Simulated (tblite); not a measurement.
# C₅H₁₆N₂Si₂: geometry, infrared bands, NMR shifts, electronic excitations and core binding energies

The runs use tblite 0.8.0 and PySCF 2.14.0, with density-fitted response routines of our own; the level of theory stands in each step. All values are computed, except where a source is named. Atoms count from 0, in the outputs and in this text.

**1. The starting structure**

25 atoms, charge 0, multiplicity 1; geometry from: force field or distance geometry start.

Bonds of the start (Å): C0–C1 1.50, C1–C2 1.54, C2–C3 1.48, C2–C4 1.52, C2–N5 1.41, N5–Si6 1.77, Si6–N7 1.79, N7–Si8 1.82, Si8–N5 1.80, C0–H9 1.11, C0–H10 1.10, C0–H11 1.13, C1–H12 1.11, C1–H13 1.11, C3–H14 1.12, C3–H15 1.08, C3–H16 1.13, C4–H17 1.11, C4–H18 1.11, C4–H19 1.11, Si6–H20 1.48, Si6–H21 1.48, N7–H22 1.05, Si8–H23 1.45, Si8–H24 1.46.

**2. Relaxing the molecule with GFN2-xTB**

What the job is given:

```
{"job": {"kind": "relax", "xc": "GFN2-xTB", "basis": "xTB"}, "charge": 0, "multiplicity": 1}
C     -2.122300     0.997500    -0.035800
C     -1.537900    -0.174300     0.692300
C     -0.309300    -0.590800    -0.140900
C      0.341600    -1.753700     0.509100
C     -0.918900    -0.977000    -1.480900
N      0.459300     0.583400    -0.292000
Si     1.110300     1.401500     1.133100
N      2.477600     1.930800     0.100800
Si     2.166900     0.396400    -0.826600
H     -3.004700     1.436800     0.483500
H     -1.348800     1.748500    -0.262000
H     -2.539200     0.665400    -1.034300
H     -2.237700    -1.033000     0.733400
H     -1.230300     0.068500     1.725800
H      0.251200    -1.609700     1.617300
H      1.341900    -1.987900     0.176400
H     -0.299500    -2.655600     0.283400
H     -0.963500    -0.111700    -2.181900
H     -0.297600    -1.800900    -1.884900
H     -1.955700    -1.330100    -1.313100
H      1.641500     0.513900     2.193500
H      0.310600     2.525600     1.662400
H      3.416100     1.943200     0.562800
H      2.866700    -0.681200    -0.146100
H      2.371000     0.518200    -2.266200
```

Started as:

```console
$ OMP_NUM_THREADS=1 python probes_run.py task.json out
```

This one command runs all jobs of the session in turn.

Q: Estimate the wall time and peak memory of this first job on 1 thread of AMD EPYC 7R43, shared host.

About 2.3 s, with a peak of 0.18 GiB.
